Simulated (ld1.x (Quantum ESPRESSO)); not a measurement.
# Pseudopotential generation for O: ultrasoft, LDA (PW92)

Aim: build the potential from the settings below, then test how well it stands in for the atom: other configurations, scattering, ghost states and the plane-wave cutoff that it needs.

The numbers are computed with ld1.x (Quantum ESPRESSO) 7.5 (LDA (PW92), scalar-relativistic, spin-unpolarised reference atom).

## 1. The design

Typed settings, in words:

| Property | Result |
| --- | --- |
| element | oxygen (O, Z = 8) |
| type | ultrasoft |
| frozen core | none |
| valence charge | 8 |
| reference configuration | 1s2 2s2 2p4 |
| partial waves | 1s (bound): rcut 0.30, rcutus 0.35 bohr; 2s (bound): rcut 0.30, rcutus 0.35 bohr; 2p (bound): rcut 1.05, rcutus 1.20 bohr; 2p channel at -0.1 Ry: rcut 1.05, rcutus 1.20 bohr; 3d channel at 0.2 Ry: rcut 0.65, rcutus 0.90 bohr |
| local potential | all-electron potential smoothed inside 0.45 bohr (lloc = -1) |
| core correction | not asked for |
| augmentation charge | PSQ, radius 0.30 bohr |

The nodes and maxima of the atom's own shells, from an earlier all-electron run, set the scale for the radii.

All-electron outer shells of the reference configuration (LDA (PW92), scalar-relativistic, ld1.x):

| shell | level (eV) | outermost node (bohr) | outermost maximum (bohr) |
| --- | --- | --- | --- |
| 1s | -510.87 | – | 0.13 |
| 2s | -23.75 | 0.28 | 0.88 |
| 2p | -9.20 | – | 0.82 |

## 2. Generation

Input file O.in:

```
 &input
   title='O', zed=8., rel=1, dft='PW', iswitch=3,
   config='[He] 2s2 2p4 3d-2',
   nld=3, rlderiv=1.30, eminld=-40.0, emaxld=5.0, deld=0.1
 /
 &inputp
   pseudotype=3, tm=.true., lloc=-1, rcloc=0.45,
   nlcc=.false.,
   which_augfun='PSQ', rmatch_augfun=0.30,
   file_pseudopw='O.UPF', file_wfcaegen='ae.wfc', file_wfcncgen='nc.wfc', file_beta='beta', file_chi='chi', file_wfcusgen='us.wfc'
 /
5
1S  1  0   2.00   0.00  0.30  0.35  0.0
2S  2  0   2.00   0.00  0.30  0.35  0.0
2P  2  1   4.00   0.00  1.05  1.20  0.0
2P  2  1   0.00  -0.10  1.05  1.20  0.0
3D  3  2  -2.00   0.20  0.65  0.90  0.0
 &test
   configts(1)='1s2 2s2 2p4'
 /
```

Run with:

```
$ ld1.x < O.in > O.out
```

Output in O.out (without the banner and most projector matrices):

```text
     Program LD1 v.7.5

     !!!!!!!!!!!!!!!!!!! WARNING !!!!!!!!!!!!!!!!!!!!!!!
     Message from routine ld1_readin:
     US requires at least two energies per channel 3D
     !!!!!!!!!!!!!!!!!!!!!!!!!!!!!!!!!!!!!!!!!!!!!!!!!!!
     --------------------------- All-electron run ----------------------------

     O
     scalar relativistic calculation

     atomic number is  8.00
     dft =PW   lsd =0 sic =0 latt =0  beta=0.20 tr2=1.0E-14
     Exchange-correlation= PW
                           (   1   4   0   0   0   0   0)
     mesh =1095 r(mesh) =  99.04343 a.u. xmin = -7.00 dx = 0.01250
     1 Ry =  13.60569312 eV, c = 137.03599908

     n l     nl                  e(Ry)          e(Ha)          e(eV)
     1 0     1S 1( 2.00)       -37.5480       -18.7740      -510.8670
     2 0     2S 1( 2.00)        -1.7458        -0.8729       -23.7535
     2 1     2P 1( 4.00)        -0.6760        -0.3380        -9.1976

     final scf error:  1.3E-15 reached in  28 iterations

     Etot =    -149.052510 Ry,     -74.526255 Ha,   -2027.962713 eV

     Ekin =     148.546932 Ry,      74.273466 Ha,    2021.083973 eV
     Encl =    -354.760019 Ry,    -177.380009 Ha,   -4826.755947 eV
     Eh   =      72.705171 Ry,      36.352585 Ha,     989.204239 eV
     Exc  =     -15.544594 Ry,      -7.772297 Ha,    -211.494978 eV

     normalization and overlap integrals

     s(1S/1S) =  1.000000  <r> =   0.2007  <r2> =    0.0544  r(max) =   0.1298
     s(2S/2S) =  1.000000  <r> =   1.1472  <r2> =    1.6041  r(max) =   0.8786
     s(2P/2P) =  1.000000  <r> =   1.2642  <r2> =    2.1308  r(max) =   0.8151

     ------------------------ End of All-electron run ------------------------

     --------------------- Generating US pseudopotential ---------------------

      Generating local potential from pseudized AE potential:
      Matching radius rcloc =   0.4500

      Local pseudo, rcloc= 0.447 Estimated cut-off energy=   116.94 Ry
      Wfc-us  1S rcutus= 0.348  Estimated cut-off energy=   414.12 Ry
      Wfc-us  2S rcutus= 0.348  Estimated cut-off energy=   873.81 Ry
      Wfc-us  2P rcutus= 1.186  Estimated cut-off energy=    54.81 Ry
      Wfc-us  2P rcutus= 1.186  Estimated cut-off energy=    56.94 Ry
      Wfc-us  3D rcutus= 0.901  Estimated cut-off energy=   125.08 Ry

     Q pseudized with Bessel functions
     Expected ecutrho=    4059.2521 due to l1=  2   l2=  2

       Warning: n=1, l=0 expected 0 nodes, found 1
       Setting wfc to zero for this iteration
       (This warning will only be printed once per wavefunction)

     ------------------- End of pseudopotential generation -------------------

     [... the all-electron block is printed once more ...]


     Computing logarithmic derivative in   1.30256
       Zero norm: self consistency problem; state:  1 (l=  0, j=0.0)

       Warning: n=2, l=1 expected 0 nodes, found 1
       Setting wfc to zero for this iteration
       (This warning will only be printed once per wavefunction)

       Zero norm: self consistency problem; state:  1 (l=  0, j=0.0)
       Zero norm: self consistency problem; state:  1 (l=  0, j=0.0)
       Zero norm: self consistency problem; state:  1 (l=  0, j=0.0)
       Zero norm: self consistency problem; state:  1 (l=  0, j=0.0)
     Computing logarithmic derivative in   1.30256
     Computing the partial wave expansion
     R is outside the sphere for l=    0 j= 0.00
     R is outside the sphere for l=    0 j= 0.00
     R is outside the sphere for l=    1 j= 0.00
     R is outside the sphere for l=    1 j= 0.00
     R is outside the sphere for l=    2 j= 0.00

     ---------------------- Testing the pseudopotential ----------------------

     O
     scalar relativistic calculation

     atomic number is  8.00   valence charge is  8.00
     dft =PW   lsd =0 sic =0 latt =0  beta=0.20 tr2=1.0E-14
     mesh =1095 r(mesh) =  99.04343 xmin = -7.00 dx = 0.01250

     n l     nl             e AE (Ry)        e PS (Ry)    De AE-PS (Ry)
     1 0     1S   1( 2.00)      -37.54803      -37.54696       -0.00107
     2 0     2S   1( 2.00)       -1.74585       -1.74570       -0.00015
     2 1     2P   1( 4.00)       -0.67601       -0.67599       -0.00002

     eps = 4.1E-15  iter = 36

     Etot =    -149.052510 Ry,     -74.526255 Ha,   -2027.962713 eV
     Etotps =  -148.109606 Ry,     -74.054803 Ha,   -2015.133847 eV

     Ekin =      80.582187 Ry,      40.291094 Ha,    1096.376508 eV
     Encl =    -238.229442 Ry,    -119.114721 Ha,   -3241.276677 eV
     Ehrt =      71.596341 Ry,      35.798171 Ha,     974.117849 eV
     Ecxc =     -15.035294 Ry,      -7.517647 Ha,    -204.565590 eV
     Epseu=     -47.023399 Ry,     -23.511700 Ha,    -639.785938 eV

     ---------------------- End of pseudopotential test ----------------------
```

Run time: 7.8 s. Hardware: 1 thread, shared host. (Generation and the later configuration tests together.)

Partial waves on a coarse radial grid (AE all-electron, PS pseudo):

| r (bohr) | 2p AE | 2p PS |
| --- | --- | --- |
| 0.060 | 0.0434 | 0.0119 |
| 0.120 | 0.1390 | 0.0467 |
| 0.180 | 0.2533 | 0.1021 |
| 0.240 | 0.3684 | 0.1746 |
| 0.300 | 0.4747 | 0.2595 |
| 0.360 | 0.5678 | 0.3516 |
| 0.420 | 0.6460 | 0.4455 |
| 0.480 | 0.7093 | 0.5360 |
| 0.540 | 0.7587 | 0.6186 |
| 0.600 | 0.7952 | 0.6898 |
| 0.660 | 0.8205 | 0.7472 |
| 0.720 | 0.8361 | 0.7897 |
| 0.780 | 0.8433 | 0.8174 |
| 0.840 | 0.8437 | 0.8316 |
| 0.900 | 0.8384 | 0.8343 |
| 0.960 | 0.8284 | 0.8280 |
| 1.020 | 0.8148 | 0.8154 |
| 1.080 | 0.7982 | 0.7986 |
| 1.140 | 0.7795 | 0.7795 |
| 1.200 | 0.7590 | 0.7590 |
| 1.260 | 0.7373 | 0.7373 |
| 1.320 | 0.7148 | 0.7148 |
| 1.380 | 0.6917 | 0.6917 |
| 1.440 | 0.6683 | 0.6683 |
| 1.500 | 0.6449 | 0.6449 |
| 1.560 | 0.6216 | 0.6216 |

## 3. Configuration tests

Input file O.test.in:

```
 &input
   title='O', zed=8., rel=1, dft='PW', iswitch=2,
   config='[He] 2s2 2p4 3d-2'
 /
 &test
   file_pseudo='O.UPF', nconf=10,
   configts(1)='1s2 2s2 2p4',
   configts(2)='1s2 2s2 2p3',
   configts(3)='1s2 2s2 2p2',
   configts(4)='1s2 2s2 2p1',
   configts(5)='1s2 2s1 2p4',
   configts(6)='1s2 2s0 2p6',
   configts(7)='1s2 2s2 2p0',
   configts(8)='1s1 2s2 2p4',
   configts(9)='1s2 2s2 2p4', lsdts(9)=1,
   configts(10)='1s2 2s2 2p3', lsdts(10)=1
 /
```

Run with:

```
$ ld1.x < O.test.in > O.test.out
```

O.test.out, the pseudopotential blocks, each with the warnings that came before it:

```text
     Warning: n=1, l=0 expected 0 nodes, found 1
     ---------------------- Testing the pseudopotential ----------------------

     O
     scalar relativistic calculation

     atomic number is  8.00   valence charge is  8.00
     dft =PW   lsd =0 sic =0 latt =0  beta=0.20 tr2=1.0E-14
     mesh =1095 r(mesh) =  99.04343 xmin = -7.00 dx = 0.01250

     n l     nl             e AE (Ry)        e PS (Ry)    De AE-PS (Ry)
     1 0     1S   1( 2.00)      -37.54803      -37.54696       -0.00107
     2 0     2S   1( 2.00)       -1.74585       -1.74570       -0.00015
     2 1     2P   1( 4.00)       -0.67601       -0.67599       -0.00002

     eps = 8.4E-15  iter = 23

     Etot =    -149.052510 Ry,     -74.526255 Ha,   -2027.962713 eV
     Etotps =  -148.109606 Ry,     -74.054803 Ha,   -2015.133846 eV

     Ekin =      80.582187 Ry,      40.291094 Ha,    1096.376510 eV
     Encl =    -238.229441 Ry,    -119.114721 Ha,   -3241.276670 eV
     Ehrt =      71.596341 Ry,      35.798171 Ha,     974.117846 eV
     Ecxc =     -15.035293 Ry,      -7.517647 Ha,    -204.565589 eV
     Epseu=     -47.023399 Ry,     -23.511700 Ha,    -639.785943 eV

     ---------------------- End of pseudopotential test ----------------------

     ---------------------- Testing the pseudopotential ----------------------

     O
     [...]
     n l     nl             e AE (Ry)        e PS (Ry)    De AE-PS (Ry)
     1 0     1S   1( 2.00)      -38.93359      -38.93517        0.00159
     2 0     2S   1( 2.00)       -2.89585       -2.89573       -0.00013
     2 1     2P   1( 3.00)       -1.80734       -1.80722       -0.00012

     eps = 3.4E-17  iter =  9

     Etot =    -147.833561 Ry,     -73.916780 Ha,   -2011.378058 eV
     Etotps =  -146.890664 Ry,     -73.445332 Ha,   -1998.549297 eV
     dEtot_ae =       1.218950 Ry
     dEtot_ps =       1.218942 Ry,   Delta E=       0.000008 Ry

     [...]
     ---------------------- End of pseudopotential test ----------------------

     BEWARE! Errors in PS-KS equations
     Warning: n=2, l=1 expected 0 nodes, found 1
     ---------------------- Testing the pseudopotential ----------------------

     O
     [...]
     n l     nl             e AE (Ry)        e PS (Ry)    De AE-PS (Ry)
     1 0     1S   1( 2.00)      -40.70824      -40.71335        0.00511  !
     2 0     2S   1( 2.00)       -4.26460       -4.26452       -0.00007
     2 1     2P   1( 2.00)       -3.18663       -3.18636       -0.00026

     eps = 4.2E-15  iter = 27

     Etot =    -145.355710 Ry,     -72.677855 Ha,   -1977.665183 eV
     Etotps =  -144.412913 Ry,     -72.206457 Ha,   -1964.837783 eV
     dEtot_ae =       3.696800 Ry
     dEtot_ps =       3.696692 Ry,   Delta E=       0.000108 Ry

     [...]
     ---------------------- End of pseudopotential test ----------------------

     ---------------------- Testing the pseudopotential ----------------------

     O
     [...]
     n l     nl             e AE (Ry)        e PS (Ry)    De AE-PS (Ry)
     1 0     1S   1( 2.00)      -42.84082      -42.85013        0.00931  !
     2 0     2S   1( 2.00)       -5.81439       -5.81446        0.00008
     2 1     2P   1( 1.00)       -4.78075       -4.78043       -0.00032

     eps = 2.0E-16  iter =  9

     Etot =    -141.388937 Ry,     -70.694469 Ha,   -1923.694490 eV
     Etotps =  -140.446329 Ry,     -70.223165 Ha,   -1910.869658 eV
     dEtot_ae =       7.663573 Ry
     dEtot_ps =       7.663276 Ry,   Delta E=       0.000297 Ry

     [...]
     ---------------------- End of pseudopotential test ----------------------

     ---------------------- Testing the pseudopotential ----------------------

     O
     [...]
     n l     nl             e AE (Ry)        e PS (Ry)    De AE-PS (Ry)
     1 0     1S   1( 2.00)      -38.93261      -38.91796       -0.01465  !
     2 0     2S   1( 1.00)       -2.90617       -2.90540       -0.00077
     2 1     2P   1( 4.00)       -1.81336       -1.81334       -0.00003

     eps = 5.0E-15  iter = 17

     Etot =    -146.742899 Ry,     -73.371449 Ha,   -1996.538851 eV
     Etotps =  -145.800378 Ry,     -72.900189 Ha,   -1983.715204 eV
     dEtot_ae =       2.309611 Ry
     dEtot_ps =       2.309228 Ry,   Delta E=       0.000384 Ry

     [...]
     ---------------------- End of pseudopotential test ----------------------

     ---------------------- Testing the pseudopotential ----------------------

     O
     [...]
     n l     nl             e AE (Ry)        e PS (Ry)    De AE-PS (Ry)
     1 0     1S   1( 2.00)      -37.63549      -37.60451       -0.03098  !
     2 0     2S   1( 0.00)       -1.81156       -1.81018       -0.00137
     2 1     2P   1( 6.00)       -0.73300       -0.73299       -0.00001

     eps = 2.3E-15  iter = 15

     Etot =    -146.904108 Ry,     -73.452054 Ha,   -1998.732216 eV
     Etotps =  -145.962694 Ry,     -72.981347 Ha,   -1985.923621 eV
     dEtot_ae =       2.148402 Ry
     dEtot_ps =       2.146912 Ry,   Delta E=       0.001490 Ry

     [...]
     ---------------------- End of pseudopotential test ----------------------

     ---------------------- Testing the pseudopotential ----------------------

     O
     [...]
     n l     nl             e AE (Ry)        e PS (Ry)    De AE-PS (Ry)
     1 0     1S   1( 2.00)      -45.30941      -45.32356        0.01415  !
     2 0     2S   1( 2.00)       -7.51614       -7.51662        0.00048
     2 1     2P   1( 0.00)       -6.56122       -6.56115       -0.00008

     eps = 3.8E-16  iter = 49

     Etot =    -135.732168 Ry,     -67.866084 Ha,   -1846.730222 eV
     Etotps =  -134.789650 Ry,     -67.394825 Ha,   -1833.906613 eV
     dEtot_ae =      13.320342 Ry
     dEtot_ps =      13.319956 Ry,   Delta E=       0.000386 Ry

     [...]
     ---------------------- End of pseudopotential test ----------------------

     BEWARE! Errors in PS-KS equations
     ---------------------- Testing the pseudopotential ----------------------

     O
     [...]
     n l     nl             e AE (Ry)        e PS (Ry)    De AE-PS (Ry)
     1 0     1S   1( 1.00)      -43.46603      -43.07355       -0.39248  !
     2 0     2S   1( 2.00)       -3.18989       -3.17472       -0.01517  !
     2 1     2P   1( 4.00)       -2.13434       -2.13663        0.00229

     eps = 5.4E-16  iter =  9

     Etot =    -108.576970 Ry,     -54.288485 Ha,   -1477.264938 eV
     Etotps =  -107.826632 Ry,     -53.913316 Ha,   -1467.056070 eV
     dEtot_ae =      40.475540 Ry
     dEtot_ps =      40.282973 Ry,   Delta E=       0.192566 Ry

     [...]
     ---------------------- End of pseudopotential test ----------------------

     ---------------------- Testing the pseudopotential ----------------------

     O
     [...]
     n l     nl             e AE (Ry)        e PS (Ry)    De AE-PS (Ry)
     1 0     1S   1( 1.00)      -37.56534      -37.56478       -0.00056
     2 0     2S   1( 1.00)       -1.83396       -1.83383       -0.00013
     2 1     2P   1( 3.00)       -0.76115       -0.76109       -0.00006
     1 0     1S   2( 1.00)      -37.45881      -37.45659       -0.00222
     2 0     2S   2( 1.00)       -1.60666       -1.60651       -0.00016
     2 1     2P   2( 1.00)       -0.54438       -0.54442        0.00004

     eps = 9.8E-16  iter = 31

     Etot =    -149.160770 Ry,     -74.580385 Ha,   -2029.435664 eV
     Etotps =  -148.217818 Ry,     -74.108909 Ha,   -2016.606151 eV
     dEtot_ae =      -0.108260 Ry
     dEtot_ps =      -0.108212 Ry,   Delta E=      -0.000048 Ry

     [...]
     ---------------------- End of pseudopotential test ----------------------

     Warning: convergence not achieved
     Warning: n=2, l=0 expected 1 nodes, found 2
     ---------------------- Testing the pseudopotential ----------------------

     O
     [...]
     n l     nl             e AE (Ry)        e PS (Ry)    De AE-PS (Ry)
     1 0     1S   1( 1.00)      -38.93319      -49.37779       10.44460  !
     2 0     2S   1( 1.00)       -3.02861       -0.94954       -2.07907  !
     2 1     2P   1( 3.00)       -1.94261       -0.75754       -1.18507  !
     1 0     1S   2( 1.00)      -38.74778      -52.81387       14.06609  !
     2 0     2S   2( 1.00)       -2.61864       -2.37623       -0.24241  !
     2 1     2P   2( 0.00)       -1.52891       -1.52891        0.00000

     eps = 7.2E+01  iter =201

     Etot =    -148.139850 Ry,     -74.069925 Ha,   -2015.545345 eV
     Etotps =  -110.969823 Ry,     -55.484912 Ha,   -1509.821363 eV
     dEtot_ae =       0.912660 Ry
     dEtot_ps =      37.139782 Ry,   Delta E=     -36.227123 Ry

     [...]
     ---------------------- End of pseudopotential test ----------------------
```


The tests as a table, with energies relative to 1s2 2s2 2p4. Spin-polarised rows fill open shells by Hund's rule and count from the unpolarised reference.

```csv
valence configuration,charge,ΔE all-electron (eV),error AE − PS (meV)
1s2 2s2 2p3,+1,16.585,+0.1
1s2 2s2 2p1,+3,104.268,+4.0
1s2 2s1 2p4,+1,31.424,+5.2
1s2 2s0 2p6,0,29.230,+20
1s2 2s2 2p0,+4,181.232,+5.3
1s2 2s2 2p4 (spin-polarised),0,-1.473,-0.7
```

## 4. Does it scatter like the atom?

Taken from the files of the generation run. The phase is arctan(r·u′/u) with u = r·R, unwrapped, with energies in Ry. A pole is an energy at which the radial function vanishes at the test radius. The pseudo phase is shifted by a multiple of π to meet the all-electron one at the reference energy. Levels narrower than the energy grid can be missing from the poles. Left out: d, where the overlap operator is not positive , so their phases aren't trusted. The last column is the largest difference on the grid between −1 and +1 Ry.

| channel | radius (bohr) | reference (Ry) | poles AE | poles PS | window around the reference with phases within 0.05 rad (Ry) | largest difference near zero (rad) |
| --- | --- | --- | --- | --- | --- | --- |
| s | 1.30 | -1.75 | -37.55, 1.65 | -37.55, 1.65 | the whole range | 0.000 |
| p | 1.30 | -0.68 | 1.98 | 1.98 | the whole range | 0.000 |

Phases (rad) along the scan:

| E (Ry) | p AE | p PS | s AE | s PS |
| --- | --- | --- | --- | --- |
| -40.00 | 1.448 | 1.448 | 1.446 | 1.446 |
| -37.60 | 1.444 | 1.444 | 1.440 | 1.440 |
| -35.20 | 1.440 | 1.440 | -1.704 | -1.704 |
| -32.80 | 1.435 | 1.435 | -1.710 | -1.710 |
| -30.40 | 1.430 | 1.430 | -1.715 | -1.715 |
| -28.00 | 1.424 | 1.424 | -1.722 | -1.722 |
| -25.60 | 1.417 | 1.417 | -1.730 | -1.730 |
| -23.20 | 1.409 | 1.408 | -1.739 | -1.739 |
| -20.80 | 1.399 | 1.399 | -1.750 | -1.750 |
| -18.40 | 1.387 | 1.387 | -1.763 | -1.763 |
| -16.00 | 1.373 | 1.373 | -1.780 | -1.780 |
| -13.60 | 1.355 | 1.355 | -1.802 | -1.802 |
| -11.20 | 1.330 | 1.330 | -1.834 | -1.834 |
| -8.80 | 1.294 | 1.294 | -1.885 | -1.885 |
| -6.40 | 1.233 | 1.232 | -1.986 | -1.986 |
| -4.00 | 1.095 | 1.094 | -2.311 | -2.311 |
| -1.60 | 0.390 | 0.390 | -4.011 | -4.011 |
| 0.80 | -1.383 | -1.383 | -4.639 | -4.639 |
| 3.20 | -1.681 | -1.682 | -4.806 | -4.806 |

## 5. Plane-wave convergence, by spherical Bessel functions

A separate test, outside the generator: the pseudo-atom's Hamiltonian at the reference potential is diagonalised in spherical Bessel functions j_l(qr) that vanish at 20 bohr, with q² up to the cutoff.

Even at 400 Ry an occupied level stays 93 mRy from its reference, so no cutoffs are read. The overlap operator is not positive in d (lowest eigenvalue -20.203), so the test is not defined there. The ghost test is not conclusive.

## 6. Summary of results

| quantity | value |
| --- | --- |
| cutoffs | not determined |
| bound ghosts | not determined |
| largest miss of a reference level | 15 meV (1s) |
| largest test error (AE − PS), unpolarised tests | +20 meV, for 1s2 2s0 2p6 (3 tests unsolved) |
| largest phase difference near zero energy, channels read | 0.000 rad |
| lowest eigenvalue of the overlap (Bessel basis) | -20.203 (d) |
| density cutoff estimated by the generator | 4059 Ry |

In words: The overlap operator is not positive definite in d, so a plane-wave run would break down once the basis is large enough. By total energies transferability is good where solved: the largest error is 20 meV on 29.2 eV, for 1s2 2s0 2p6. Of the tests 3 gave no usable energy difference, which is a warning in itself. Even at 400 Ry an occupied level stays 93 mRy from its reference, so no cutoffs are read. Ghosts could not be judged. Near zero energy the phases of the channels with partial waves that could be evaluated agree within 0.001 rad.
